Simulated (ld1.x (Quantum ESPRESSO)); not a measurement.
# A PAW potential for P, from input to tests

Task: generate the file, and judge it by its errors in other configurations, its logarithmic derivatives, its ghosts and its cutoff.

The numbers are computed with ld1.x (Quantum ESPRESSO) 7.5 (LDA (PZ), non-relativistic, spin-unpolarised reference atom).

## (1) The atom and the settings

Typed settings, in words:

```json
{
  "element": "phosphorus (P, Z = 15)",
  "type": "PAW",
  "frozen core": "[Ne]",
  "valence charge": "5",
  "reference configuration": "3s2 3p3",
  "partial waves": "3s (bound): rcut 1.10, rcutus 1.35 bohr; 3s channel at -0.6 Ry: rcut 1.10, rcutus 1.35 bohr; 3p (bound): rcut 1.25, rcutus 1.60 bohr; 3p channel at 0.75 Ry: rcut 1.25, rcutus 1.60 bohr; 3d channel at -0.05 Ry: rc 1.15 bohr",
  "local potential": "the d channel",
  "core correction": "a·sin(br)/r model core, default radius (core density twice the valence density)",
  "augmentation charge": "PSQ, inside the norm-conserving radii"
}
```

The outer shells as boxes (Hund's rule for the drawing; the calculation is spin-unpolarised):

```
[Ne] core
3s [↑↓]
3p [↑ ][↑ ][↑ ]
```

## (2) Generating the potential

The input, P.in:

```
 &input
   title='P', zed=15., rel=0, dft='PZ', iswitch=3,
   config='[Ne] 3s2 3p3 3d-2',
   nld=3, rlderiv=1.75, eminld=-3.0, emaxld=5.0, deld=0.02
 /
 &inputp
   pseudotype=3, lpaw=.true., tm=.true., lloc=2,
   nlcc=.true.,
   which_augfun='PSQ', rmatch_augfun_nc=.true.,
   file_pseudopw='P.UPF', file_wfcaegen='ae.wfc', file_wfcncgen='nc.wfc', file_beta='beta', file_chi='chi', file_wfcusgen='us.wfc'
 /
5
3S  1  0   2.00   0.00  1.10  1.35  0.0
3S  1  0   0.00  -0.60  1.10  1.35  0.0
3P  2  1   3.00   0.00  1.25  1.60  0.0
3P  2  1   0.00   0.75  1.25  1.60  0.0
3D  3  2  -2.00  -0.05  1.15  1.15  0.0
 &test
   configts(1)='3s2 3p3'
 /
```

On the command line:

```
$ ld1.x < P.in > P.out
```

What the program wrote to P.out (without the banner and most projector matrices):

```text
     Program LD1 v.7.5
     --------------------------- All-electron run ----------------------------

     P

     atomic number is 15.00
     dft =PZ   lsd =0 sic =0 latt =0  beta=0.20 tr2=1.0E-14
     Exchange-correlation= PZ
                           (   1   1   0   0   0   0   0)
     mesh =1147 r(mesh) = 101.18493 a.u. xmin = -7.00 dx = 0.01250
     1 Ry =  13.60569312 eV

     n l     nl                  e(Ry)          e(Ha)          e(eV)
     1 0     1S 1( 2.00)      -152.1246       -76.0623     -2069.7605
     2 0     2S 1( 2.00)       -12.6580        -6.3290      -172.2208
     2 1     2P 1( 6.00)        -9.1526        -4.5763      -124.5277
     3 0     3S 1( 2.00)        -1.0250        -0.5125       -13.9454
     3 1     3P 1( 3.00)        -0.4126        -0.2063        -5.6133

     final scf error:  6.5E-15 reached in  24 iterations

     Etot =    -679.879536 Ry,    -339.939768 Ha,   -9250.232328 eV

     Ekin =     678.346646 Ry,     339.173323 Ha,    9229.376293 eV
     Encl =   -1620.789226 Ry,    -810.394613 Ha,  -22051.960828 eV
     Eh   =     306.118694 Ry,     153.059347 Ha,    4164.957004 eV
     Exc  =     -43.555649 Ry,     -21.777825 Ha,    -592.604797 eV

     normalization and overlap integrals

     s(1S/1S) =  1.000000  <r> =   0.1043  <r2> =    0.0146  r(max) =   0.0684
     s(2S/2S) =  1.000000  <r> =   0.5240  <r2> =    0.3275  r(max) =   0.4240
     s(2P/2P) =  1.000000  <r> =   0.4868  <r2> =    0.2978  r(max) =   0.3559
     s(3S/3S) =  1.000000  <r> =   1.8992  <r2> =    4.2091  r(max) =   1.5753
     s(3P/3P) =  1.000000  <r> =   2.3722  <r2> =    6.7867  r(max) =   1.8302

     ------------------------ End of All-electron run ------------------------

     --------------------- Generating PAW atomic setup --------------------

      Generating local pot.: lloc=2, matching radius rcloc =   1.1500

      Computing core charge for nlcc:

       r > 0.99 : true rho core
       r < 0.99 : rho core = a sin(br)/r    a=   4.12  b=   2.73

      Integrated core pseudo-charge :   1.91
      Wfc-us  3S rcutus= 1.339  Estimated cut-off energy=    23.39 Ry
      Wfc-us  3S rcutus= 1.339  Estimated cut-off energy=    23.91 Ry
      Wfc-us  3P rcutus= 1.595  Estimated cut-off energy=    28.78 Ry
      Wfc-us  3P rcutus= 1.595  Estimated cut-off energy=    30.71 Ry

     Required augmentation: PSQ   radius:    1.600000

     Q pseudized with Bessel functions
     Expected ecutrho=     168.3607 due to l1=  1   l2=  1

     Estimated PAW energy =  -52.686016 Ryd

     The PAW screened D coefficients
     0.84628     0.92346     0.00000     0.00000
     0.92346     1.00735     0.00000     0.00000
     0.00000     0.00000     0.51010     0.58483
     0.00000     0.00000     0.58483     0.67181

     The PAW descreened D coefficients (US)
     1.54979     1.64146     0.00000     0.00000
     1.64146     1.73862     0.00000     0.00000
     0.00000     0.00000     0.72541     0.76651
     0.00000     0.00000     0.76651     0.81114

     ------------------- End of pseudopotential generation -------------------

     [... the all-electron block is printed once more ...]


     Computing logarithmic derivative in   1.75193
     Computing logarithmic derivative in   1.75193
     Computing the partial wave expansion
     R is outside the sphere for l=    0 j= 0.00
     R is outside the sphere for l=    0 j= 0.00
     R is outside the sphere for l=    1 j= 0.00
     R is outside the sphere for l=    1 j= 0.00
       no projector for channel:   2

     ---------------------- Testing the pseudopotential ----------------------

     P

     atomic number is 15.00   valence charge is  5.00
     dft = SLA  PZ   NOGX NOGC   lsd =0 sic =0 latt =0  beta=0.20 tr2=1.0E-14
     mesh =1147 r(mesh) = 101.18493 xmin = -7.00 dx = 0.01250

     n l     nl             e AE (Ry)        e PS (Ry)    De AE-PS (Ry)
     1 0     3S   1( 2.00)       -1.02496       -1.02496        0.00000
     2 1     3P   1( 3.00)       -0.41257       -0.41257        0.00000

     eps = 6.9E-15  iter =  2

     Etot =    -679.879536 Ry,    -339.939768 Ha,   -9250.232328 eV
     Etotps =   -52.686016 Ry,     -26.343008 Ha,    -716.829765 eV

     Ekin =      17.432445 Ry,       8.716222 Ha,     237.180496 eV
     Encl =     -36.995941 Ry,     -18.497971 Ha,    -503.355425 eV
     Ehrt =      10.433130 Ry,       5.216565 Ha,     141.949962 eV
     Ecxc =     -43.555649 Ry,     -21.777825 Ha,    -592.604798 eV
     (Ecc =      -2.207938 Ry,      -1.103969 Ha,     -30.040522 eV)

     ---------------------- End of pseudopotential test ----------------------
```

It took 0.86 s on 1 thread, shared host. (Generation and the later configuration tests together.)

Partial waves on a coarse radial grid (AE all-electron, PS pseudo):

| r (bohr) | 3p AE | 3p PS |
| --- | --- | --- |
| 0.080 | -0.0974 | 0.0044 |
| 0.160 | -0.2239 | 0.0174 |
| 0.240 | -0.2917 | 0.0386 |
| 0.320 | -0.2969 | 0.0672 |
| 0.400 | -0.2553 | 0.1022 |
| 0.480 | -0.1839 | 0.1424 |
| 0.560 | -0.0961 | 0.1866 |
| 0.640 | -0.0014 | 0.2333 |
| 0.720 | 0.0935 | 0.2814 |
| 0.800 | 0.1844 | 0.3296 |
| 0.880 | 0.2687 | 0.3769 |
| 0.960 | 0.3450 | 0.4223 |
| 1.040 | 0.4126 | 0.4652 |
| 1.120 | 0.4714 | 0.5050 |
| 1.200 | 0.5216 | 0.5412 |
| 1.280 | 0.5635 | 0.5737 |
| 1.360 | 0.5978 | 0.6021 |
| 1.440 | 0.6249 | 0.6262 |
| 1.520 | 0.6456 | 0.6458 |
| 1.600 | 0.6605 | 0.6605 |
| 1.680 | 0.6702 | 0.6702 |
| 1.760 | 0.6755 | 0.6755 |
| 1.840 | 0.6767 | 0.6767 |
| 1.920 | 0.6745 | 0.6745 |
| 2.000 | 0.6694 | 0.6694 |
| 2.080 | 0.6617 | 0.6617 |

[end of part 1 of 2]
